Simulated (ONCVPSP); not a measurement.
# Curium: generating and testing an ONCV potential

Task: generate the file, and judge it by its errors in other configurations, its logarithmic derivatives, its ghosts and its cutoff.

The numbers are computed with ONCVPSP 4.0.1.1 (patched build) (PBE, scalar-relativistic, spin-unpolarised reference atom).

### 1 Settings

Typed settings, in words:

```
element                 : curium (Cm, Z = 96)
type                    : optimised norm-conserving Vanderbilt (ONCV)
frozen core             : [Xe] 4f14 5d10 6s2
valence charge          : 16
reference configuration : 5f7 6p6 6d1 7s2
partial waves           : 7s: rc 3.30 bohr, ncon 4, nbas 8, qcut 1.8 1/bohr, 2 projectors, debl 3.4 Ha; 6p: rc 1.90 bohr, ncon 3, nbas 8, qcut 4.5 1/bohr, 1 projector; 6d: rc 4.00 bohr, ncon 4, nbas 9, qcut 4.1 1/bohr, 2 projectors, debl 0.9 Ha; 5f: rc 1.00 bohr, ncon 5, nbas 9, qcut 10.5 1/bohr, 1 projector
local potential         : polynomial inside 0.75 bohr (lpopt 4, dvloc0 0 Ha)
core correction         : polynomial model core, fcfact 0.2
```

The outer shells as boxes (Hund's rule for the drawing; the calculation is spin-unpolarised):

```
[Xe] core
4f [↑↓][↑↓][↑↓][↑↓][↑↓][↑↓][↑↓]
5d [↑↓][↑↓][↑↓][↑↓][↑↓]
6s [↑↓]
5f [↑ ][↑ ][↑ ][↑ ][↑ ][↑ ][↑ ]
6p [↑↓][↑↓][↑↓]
6d [↑ ][  ][  ][  ][  ]
7s [↑↓]
```

An earlier all-electron run gives the scale for the radii.

All-electron outer shells of the reference configuration (PBE, scalar-relativistic, ld1.x):

| shell | level (eV) | outermost node (bohr) | outermost maximum (bohr) |
| --- | --- | --- | --- |
| 6s | -56.05 | 0.72 | 1.23 |
| 6p | -25.95 | 0.82 | 1.49 |
| 5f | -6.80 | 0.40 | 0.91 |
| 7s | -4.53 | 1.60 | 3.23 |
| 6d | -2.01 | 0.98 | 2.25 |
| 7p | -1.11 | 2.06 | 4.82 |

### 2 Generating the potential

The input, Cm.dat:

```
# ATOM AND REFERENCE CONFIGURATION
# atsym  z   nc   nv     iexc    psfile
  Cm 96.00   14    4        4      upf
#
#   n    l    f
    1    0    2.00
    2    0    2.00
    2    1    6.00
    3    0    2.00
    3    1    6.00
    3    2   10.00
    4    0    2.00
    4    1    6.00
    4    2   10.00
    4    3   14.00
    5    0    2.00
    5    1    6.00
    5    2   10.00
    6    0    2.00
    5    3    7.00
    6    1    6.00
    6    2    1.00
    7    0    2.00
#
# PSEUDOPOTENTIAL AND OPTIMIZATION
# lmax
    3
#
#   l,   rc,      ep,       ncon, nbas, qcut
    0    3.30    0.00    4    8    1.80
    1    1.90    0.00    3    8    4.50
    2    4.00    0.00    4    9    4.10
    3    1.00    0.00    5    9   10.50
#
# LOCAL POTENTIAL
# lloc, lpopt,  rc(5),   dvloc0
    4    4    0.75    0.00
#
# VANDERBILT-KLEINMAN-BYLANDER PROJECTORs
# l, nproj, debl
    0    2    3.40
    1    1    2.20
    2    2    0.90
    3    1    0.80
#
# MODEL CORE CHARGE
# icmod, fcfact, rcfact
    1    0.20    0.00
#
# LOG DERIVATIVE ANALYSIS
# epsh1, epsh2, depsh
   -2.00    5.00    0.02
#
# OUTPUT GRID
# rlmax, drl
    6.00    0.01
#
# TEST CONFIGURATIONS
# ncnf
    4
# nvcnf
#   n    l    f
    4
    5    3    7.00
    6    1    6.00
    6    2    1.00
    7    0    1.00
#
    4
    5    3    7.00
    6    1    6.00
    6    2    1.00
    7    0    0.00
#
    4
    5    3    7.00
    6    1    6.00
    6    2    0.00
    7    0    0.00
#
    4
    5    3    8.00
    6    1    6.00
    6    2    0.00
    7    0    2.00
#
```

Launch:

```sh
$ oncvpsp.x < Cm.dat > Cm.out
```

The output, Cm.out (without the consistency checks and plot data):

```text
ONCVPSP  (Optimized Norm-Conservinng Vanderbilt PSeudopotential)
scalar-relativistic version 4.0.1.1, modified

#   n    l    f        energy (Ha)
    1    0    2.00    -4.7401446E+03
    2    0    2.00    -9.0109618E+02
    2    1    6.00    -7.3588666E+02
    3    0    2.00    -2.3071916E+02
    3    1    6.00    -1.8536744E+02
    3    2   10.00    -1.4883270E+02
    4    0    2.00    -6.0355105E+01
    4    1    6.00    -4.5581797E+01
    4    2   10.00    -3.1686437E+01
    4    3   14.00    -1.7283674E+01
    5    0    2.00    -1.3756149E+01
    5    1    6.00    -9.0951791E+00
    5    2   10.00    -4.4482646E+00
    6    0    2.00    -2.0598901E+00
    5    3    7.00    -2.4988151E-01
    6    1    6.00    -9.5364642E-01
    6    2    1.00    -7.3749538E-02
    7    0    2.00    -1.6635620E-01

Reference configufation results
  iterations    31
  all-electron total energy (Ha)   -3.12256561D+04

Begin loop to  construct optimized pseudo wave functions
and semi-local pseudopoentials for all angular momenta

   Wellstate for l =  0  n = 11
     eigenvalue =   3.2336
     asymptotic potential =   3.7336
     half-point radius =  6.0197

Calculating optimized projector #   1

 for l=   0

    Fraction of norm inside rc  0.388299
    Optimizing pswf for qcut=   1.79 a_B^-1,  ecut=   1.61 Ha
    Residual kinetic energy error=  2.77D-03 Ha

    Energy error per electron        Cutoff
         Ha          eV             Ha
         0.01000     0.27211        1.13
         0.00100     0.02721        3.24
         0.00010     0.00272       13.30
         0.00001     0.00027       16.39

Calculating optimized projector #   2

 for l=   0

    Fraction of norm inside rc  0.153376
    Optimizing pswf for qcut=   1.79 a_B^-1,  ecut=   1.61 Ha
    Residual kinetic energy error=  8.10D-01 Ha

    Energy error per electron        Cutoff
         Ha          eV             Ha
         0.01000     0.27211       12.53
         0.00100     0.02721       20.88
         0.00010     0.00272       23.86
         0.00001     0.00027       31.79

Calculating optimized projector #   1

 for l=   1

    Fraction of norm inside rc  0.691316
    Optimizing pswf for qcut=   4.50 a_B^-1,  ecut=  10.10 Ha
    Residual kinetic energy error=  1.05D-03 Ha

    Energy error per electron        Cutoff
         Ha          eV             Ha
         0.01000     0.27211        4.23
         0.00100     0.02721       10.40
         0.00010     0.00272       60.79

   Wellstate for l =  2  n =  8
     eigenvalue =   0.8263
     asymptotic potential =   1.3263
     half-point radius =  6.8255

Calculating optimized projector #   1

 for l=   2

    Fraction of norm inside rc  0.761847
    Optimizing pswf for qcut=   4.10 a_B^-1,  ecut=   8.40 Ha
    Residual kinetic energy error=  3.20D-08 Ha

    Energy error per electron        Cutoff
         Ha          eV             Ha
         0.01000     0.27211        3.57
         0.00100     0.02721        4.88
         0.00010     0.00272        5.98
         0.00001     0.00027        6.68

Calculating optimized projector #   2

 for l=   2

    Fraction of norm inside rc  0.342118
    Optimizing pswf for qcut=   4.10 a_B^-1,  ecut=   8.40 Ha
    Residual kinetic energy error=  6.67D-07 Ha

    Energy error per electron        Cutoff
         Ha          eV             Ha
         0.01000     0.27211        4.32
         0.00100     0.02721        5.52
         0.00010     0.00272        6.50
         0.00001     0.00027        7.36

Calculating optimized projector #   1

 for l=   3

    Fraction of norm inside rc  0.400830
    Optimizing pswf for qcut=  10.49 a_B^-1,  ecut=  55.02 Ha
    Residual kinetic energy error=  2.10D-02 Ha

    Energy error per electron        Cutoff
         Ha          eV             Ha
         0.01000     0.27211       62.51
         0.00100     0.02721      276.60
         0.00010     0.00272      329.86
         0.00001     0.00027      359.77

Construct Vanderbilt / Kleinmman-Bylander projectors

B matrix Hermiticity error, ll=   0
   1   2   -1.0151E-04

  Orthonormal projector coefficients  2.0436E+01  1.5175E+00

B matrix Hermiticity error, ll=   2
   1   2   -4.2475E-05

  Orthonormal projector coefficients  4.8204E+00 -1.1799E+00

Model core correction analysis
  based on d2Exc/dn_idn_j

d2excae - all-electron derivatives

   -1.573463D-02   -1.148913D-02   -3.833464D-03   -1.877462D-03
   -1.148828D-02   -1.992088D-02   -9.004650D-03   -3.112641D-03
   -3.859244D-03   -9.058135D-03   -1.346161D-02   -1.195826D-02
   -1.927405D-03   -3.209873D-03   -1.219198D-02   -1.481081D-02

d2excps - pseudofunction derivatives with no core correction

   -3.290106D-02   -1.780271D-02   -4.455882D-03   -1.752716D-03
   -1.780213D-02   -2.200962D-02   -9.551743D-03   -3.856276D-03
   -4.481731D-03   -9.605379D-03   -1.422954D-02   -1.261242D-02
   -1.802788D-03   -3.953756D-03   -1.284657D-02   -1.488380D-02

rms 2nd derivative error    4.890921E-03

Polynomial model core charge

d2excps - pseudofunction derivatives with core correction

   -2.304186D-02   -1.387369D-02   -4.015989D-03   -1.651639D-03
   -1.387292D-02   -1.880002D-02   -8.896610D-03   -3.723089D-03
   -4.041781D-03   -8.950089D-03   -1.383036D-02   -1.241969D-02
   -1.701601D-03   -3.820358D-03   -1.265334D-02   -1.472400D-02

rms 2nd derivative error    2.054433E-03

Pseudoatom total energy  -72.687530

Diagnostic tests using Vanderbilt-Kleinman-Bylander pseudopotentials
  1 or more projectors used as specified by nproj input data

   l    rcore       rmatch      e in        delta e   norm test  slope test

   0   3.3157952   3.4164699  -0.1663562  -0.0000003   1.0000119   1.0000222
   0   3.3157952   3.4164699   3.2336438   0.0000075   1.0002296   1.0002296

   1   1.9009710   1.9586886  -0.9536464   0.0001145   1.0000007   1.0001746

   2   4.0153470   4.1372616  -0.0737495  -0.0000002   1.0000285   1.0000297
   2   4.0153470   4.1372616   0.8262505   0.0000032   1.0000487   1.0000487

   3   1.0022857   1.0327173  -0.2498815   0.0001783   1.0000540   0.9999424

 Testing for bound ghosts
   n   l    E NL Schr. Eq   E Basis Diag.   E Cutoff

       0                      -18.030884     23.72  WARNING - GHOST(-)
       0                       -2.888941     23.72  WARNING - GHOST(-)
   1   0       -0.166356       -0.165638     23.72

       1                      -11.073803     61.57  WARNING - GHOST(-)
   2   1       -0.953532       -0.953464     61.57

       2                       -6.787344     27.51  WARNING - GHOST(-)
   3   2       -0.073750       -0.073585     27.51

   4   3       -0.249703       -0.221012    385.83

 Testing for highly-localized positive-energy ghosts
       l    <radius>/rc     E Basis Diag.   E Cutoff

       0        0.627584        3.701891     23.72  WARNING - GHOST(+)

Test configuration 0

   n   l     f        eae           eps        diff
   1   0  2.0000-4740.14456048
   2   0  2.0000 -901.09617575
   2   1  6.0000 -735.88666350
   3   0  2.0000 -230.71916130
   3   1  6.0000 -185.36743884
   3   2 10.0000 -148.83270103
   4   0  2.0000  -60.35510509
   4   1  6.0000  -45.58179679
   4   2 10.0000  -31.68643659
   4   3 14.0000  -17.28367390
   5   0  2.0000  -13.75614870
   5   1  6.0000   -9.09517914
   5   2 10.0000   -4.44826456
   6   0  2.0000   -2.05989006
   5   3  7.0000   -0.24988151   -0.24970321    1.78D-04
   6   1  6.0000   -0.95364642   -0.95353196    1.14D-04
   6   2  1.0000   -0.07374954   -0.07374969   -1.57D-07
   7   0  2.0000   -0.16635620   -0.16635646   -2.59D-07

    Total energies and differences
      AE_ref= -3.12256561D+04  AE_tst= -3.12256561D+04  dif=  0.00D+00
      PS_ref= -7.26875303D+01  PS_tst= -7.26875303D+01  dif= -1.42D-14
      PSP excitation error=  1.42D-14

Test configuration 1

   n   l     f        eae           eps        diff
   1   0  2.0000-4740.38169311
   2   0  2.0000 -901.33230017
   2   1  6.0000 -736.12279464
   3   0  2.0000 -230.95495246
   3   1  6.0000 -185.60323064
   3   2 10.0000 -149.06846491
   4   0  2.0000  -60.59098764
   4   1  6.0000  -45.81767896
   4   2 10.0000  -31.92229946
   4   3 14.0000  -17.51950372
   5   0  2.0000  -13.99198447
   5   1  6.0000   -9.33104959
   5   2 10.0000   -4.68413929
   6   0  2.0000   -2.29636862
   5   3  7.0000   -0.48560175   -0.48334438    2.26D-03
   6   1  6.0000   -1.18986085   -1.18881378    1.05D-03
   6   2  1.0000   -0.28776700   -0.28771998    4.70D-05
   7   0  1.0000   -0.36333840   -0.36364191   -3.04D-04

    Total energies and differences
      AE_ref= -3.12256561D+04  AE_tst= -3.12253936D+04  dif=  2.62D-01
      PS_ref= -7.26875303D+01  PS_tst= -7.24248084D+01  dif=  2.63D-01
      PSP excitation error= -2.61D-04

Test configuration 2

   n   l     f        eae           eps        diff
   1   0  2.0000-4740.65808961
   2   0  2.0000 -901.60723908
   2   1  6.0000 -736.39774501
   3   0  2.0000 -231.22917734
   3   1  6.0000 -185.87745222
   3   2 10.0000 -149.34267322
   4   0  2.0000  -60.86531688
   4   1  6.0000  -46.09200579
   4   2 10.0000  -32.19659781
   4   3 14.0000  -17.79373307
   5   0  2.0000  -14.26617465
   5   1  6.0000   -9.60530148
   5   2 10.0000   -4.95844782
   6   0  2.0000   -2.57127841
   5   3  7.0000   -0.75912381   -0.75412185    5.00D-03
   6   1  6.0000   -1.46269050   -1.46087816    1.81D-03
   6   2  1.0000   -0.53375787   -0.53401504   -2.57D-04

    Total energies and differences
      AE_ref= -3.12256561D+04  AE_tst= -3.12249220D+04  dif=  7.34D-01
      PS_ref= -7.26875303D+01  PS_tst= -7.19521639D+01  dif=  7.35D-01
      PSP excitation error= -1.34D-03

Test configuration 3

psatom: WARNING lschvkbb convergence error n,l,iter=   3   2   3
ea(ii),et,emin,emax -7.374969E-02 -8.112466E-02 -8.112466E-02 -8.112466E-02
run_config: WARNING for fully non-local PS atom, stg. 1
 WARNING no output for configuration 4

Test configuration 4

   n   l     f        eae           eps        diff
   1   0  2.0000-4739.97363048
   2   0  2.0000 -900.91736787
   2   1  6.0000 -735.70833727
   3   0  2.0000 -230.53008923
   3   1  6.0000 -185.17835205
   3   2 10.0000 -148.64409822
   4   0  2.0000  -60.16735635
   4   1  6.0000  -45.39438669
   4   2 10.0000  -31.49903390
   4   3 14.0000  -17.09518469
   5   0  2.0000  -13.57068148
   5   1  6.0000   -8.91314780
   5   2 10.0000   -4.27369953
   6   0  2.0000   -1.93430044
   5   3  8.0000   -0.11262764   -0.10762683    5.00D-03
   6   1  6.0000   -0.85660617   -0.85342193    3.18D-03
   7   0  2.0000   -0.14354386   -0.14502679   -1.48D-03

    Total energies and differences
      AE_ref= -3.12256561D+04  AE_tst= -3.12257827D+04  dif= -1.27D-01
      PS_ref= -7.26875303D+01  PS_tst= -7.28091369D+01  dif= -1.22D-01
      PSP excitation error= -5.01D-03
```

Run time: 8.1 s. Hardware: 1 thread of Neoverse-N1, shared host.

All-electron and pseudo partial waves u(r) = r·R(r), from the program's wave files:

```csv
r (bohr),7s AE,7s PS
0.200,-0.1028,0.0129
0.400,0.1153,0.0258
0.600,0.1151,0.0409
0.800,-0.1254,0.0624
1.000,-0.2647,0.0931
1.200,-0.2534,0.1327
1.400,-0.1470,0.1784
1.600,-0.0023,0.2271
1.800,0.1443,0.2787
2.000,0.2742,0.3348
2.200,0.3799,0.3957
2.400,0.4605,0.4575
2.600,0.5181,0.5123
2.800,0.5558,0.5530
3.000,0.5771,0.5765
3.200,0.5851,0.5851
3.400,0.5825,0.5825
3.600,0.5716,0.5716
3.800,0.5543,0.5543
4.000,0.5322,0.5322
4.200,0.5068,0.5068
4.400,0.4791,0.4791
4.600,0.4502,0.4501
4.800,0.4207,0.4207
5.000,0.3914,0.3914
5.200,0.3627,0.3627
```

Densities times 4π (e/bohr³); a dash where the program caps the true core:

```csv
r (bohr),pseudo valence,true core,model core
0.200,0.2711,–,13.24
0.600,11.93,–,11.45
1.000,8.897,15.33,6.4
1.400,4.324,1.955,1.845
1.800,1.962,0.3265,0.3265
2.200,0.7639,0.05796,0.05796
2.600,0.3294,0.01024,0.01024
3.000,0.1704,0.001795,0.001795
3.400,0.1001,0.0003146,0.0003146
3.800,0.0627,5.52e-05,5.52e-05
4.200,0.04,9.733e-06,9.733e-06
4.600,0.02546,1.755e-06,1.755e-06
5.000,0.01607,3e-07,3e-07
```

### 3 Transferability, from the output's test configurations

1 test gave no usable energy difference (5f7 6p6 6d0 7s0).

Excitation and ionisation energies from 5f7 6p6 6d1 7s2, with the error of the potential.

| valence configuration | charge | ΔE all-electron (eV) | error AE − PS (meV) |
| --- | --- | --- | --- |
| 5f7 6p6 6d1 7s1 | +1 | 7.142 | -7.1 |
| 5f7 6p6 6d1 7s0 | +2 | 19.974 | -36 |
| 5f8 6p6 6d0 7s2 | 0 | -3.445 | -136 |

### 4 Logarithmic derivatives

Taken from the files of the generation run. The phase is arctan(r·R′/R) of the radial function R, unwrapped, with energies in Ha. A pole is an energy at which the radial function vanishes at the test radius. The pseudo phase is shifted by a multiple of π to meet the all-electron one at the reference energy. Levels narrower than the energy grid can be missing from the poles. The last column is the largest difference on the grid between −0.5 and +0.5 Ha.

| channel | radius (bohr) | reference (Ha) | poles AE | poles PS | window around the reference with phases within 0.05 rad (Ha) | largest difference near zero (rad) |
| --- | --- | --- | --- | --- | --- | --- |
| s | 3.36 | -0.17 | 0.58, 3.56 | 0.54, 3.50, 4.08 | below 1.1 | 0.007 |
| p | 1.92 | -0.95 | 0.37 | 0.26, 4.11 | below 0.9 | 0.020 |
| d | 4.06 | -0.07 | 0.05, 1.39, 3.61 | 0.05, 1.40, 3.49 | below 2.2 | 0.001 |
| f | 1.01 | -0.25 | none | none | the whole range | 0.000 |

Phases (rad) along the scan:

```csv
E (Ha),p AE,p PS,d AE,d PS
-1.98,0.553,0.528,1.428,1.428
-1.62,-0.162,-0.184,1.410,1.410
-1.26,-0.873,-0.876,1.383,1.383
-0.90,-1.213,-1.213,1.337,1.337
-0.54,-1.378,-1.381,1.230,1.230
-0.18,-1.476,-1.483,0.148,0.149
0.18,-1.543,-1.557,-1.761,-1.761
0.54,-1.595,-1.621,-3.402,-3.401
0.90,-1.640,-1.688,-4.521,-4.521
1.26,-1.684,-1.776,-4.677,-4.676
1.62,-1.730,-1.936,-4.770,-4.768
1.98,-1.785,-2.435,-4.917,-4.908
2.34,-1.857,-3.868,-6.524,-6.301
2.70,-1.964,-4.386,-7.665,-7.657
3.06,-2.147,-4.544,-7.780,-7.783
3.42,-2.518,-4.623,-7.833,-7.843
3.78,-3.229,-4.675,-7.873,-7.904
4.14,-3.879,-4.715,-7.919,-8.092
4.50,-4.198,-4.750,-8.007,-10.765
4.86,-4.358,-4.785,-8.615,-10.931
```

### 5 Plane-wave cutoff and ghosts

Read off the output, the cutoffs (Ha) at which the residual kinetic energy of the hardest occupied pseudo-wave falls to 1 and 0.1 mHa per electron: 277 Ha and 330 Ha.

The program's own ghost test: GHOST(-) flagged for s at -490.6 eV, s at -78.6 eV, p at -301.3 eV, d at -184.7 eV; GHOST(+) flagged for s at 100.7 eV.

Cutoff (Ha) at which the first wave of each channel reaches a given error (Ha per electron):

```csv
error,s,p,d,f
1.0e-02,1.1,4.2,3.6,62.5
3.2e-03,1.6,7.3,4.3,156.2
1.0e-03,3.2,10.4,4.9,276.6
3.2e-04,7.8,33.8,5.4,308.8
1.0e-04,13.3,60.8,6.0,329.9
3.2e-05,15.2,81.4,6.3,346.0
```

### 6 What came out

| quantity | value |
| --- | --- |
| cutoffs for 1 and 0.1 mHa per electron, occupied waves | 277 Ha and 330 Ha |
| bound ghosts | s at -490.65 eV, s at -78.61 eV, p at -301.33 eV, d at -184.69 eV |
| GHOST(+) flags | s at 101 eV |
| largest test error (AE − PS) | -136 meV, for 5f8 6p6 6d0 7s2 (1 test unsolved) |
| largest phase difference near zero energy, channels read | 0.020 rad |
| rms error of d²Exc/dn², without and with the model core | 4.89 and 2.05 mHa |

**Reading.** It has a bound ghost (s, p, d), a state that the atom doesn't have, and that rules the file out. By total energies transferability is poor: the largest error is 136 meV on 3.4 eV, for 5f8 6p6 6d0 7s2. Of the tests 1 gave no usable energy difference, which is a warning in itself. By its cutoff, 277 Ha for the looser tolerance, it is very hard. At the looser tolerance the 5f wave is the slowest; 6p needs 10 Ha. Near zero energy the phases of the channels with partial waves agree within 0.020 rad. The program also flags highly localised states, GHOST(+) (s).
